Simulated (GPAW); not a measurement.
Crystal: MoI.

```
CELL_PARAMETERS angstrom
0.00000 3.17885 3.17885
3.17885 0.00000 3.17885
3.17885 3.17885 0.00000
ATOMIC_POSITIONS crystal
Mo 0.00000 0.00000 0.00000
I 0.75000 0.75000 0.75000
```

The cell was built by a generator and needn't be a form met in nature.

| Property | Result |
| --- | --- |
| Program | GPAW 26.7.0 |
| Task | relaxation of cell and atoms |
| Functional | LDA |
| Potentials or basis | the program's PAW data sets (release 1.2.1) made for this functional |
| Cutoff | 600 eV |
| Basis | pw |
| k mesh | 5 × 5 × 5 |
| Occupations | fermi-dirac, width 0.05 eV |
| Spin | no spin polarisation |

At the start: pressure -11.1 GPa; volume 32.12 Å³/atom.

Q: Where does the relaxation end?

A: Over 5 steps the energy falls by 229.8 meV/atom and the volume is 26.69 Å³/atom (-16.9 %); space group F-43m (No. 216, to 0.05 Å).

The path:
```tsv
step	energy change (eV)	largest force (eV/Å)	pressure (GPa)	volume (Å³)
1	0.0000	0.0000	-11.10	64.25
2	-0.1924	0.0000	-9.33	61.25
3	-0.4119	0.0000	5.87	50.52
4	-0.4574	0.0000	-1.09	53.96
5	-0.4596	0.0000	-0.08	53.38
```

Final structure:
```yaml
crystal:
  lattice:
    - [0.00000, 2.98838, 2.98838]
    - [2.98838, 0.00000, 2.98838]
    - [2.98838, 2.98838, 0.00000]
  atoms:
    - { symbol: Mo, position: [0.00000, 0.00000, 0.00000] }
    - { symbol: I, position: [0.75000, 0.75000, 0.75000] }
```

Caveat: the real-space grid changes only in steps as the cell moves; the volume moved by over 15 % at a fixed basis, so the end points are rough; an odd number of electrons without spin polarisation forces a metal; a magnetic or distorted state may lie lower.

Time and hardware: the LDA cell relaxation behind this (2 atoms in its input) took 43 s (wall time) on one thread of Arm Neoverse V1. The host was shared with other jobs.
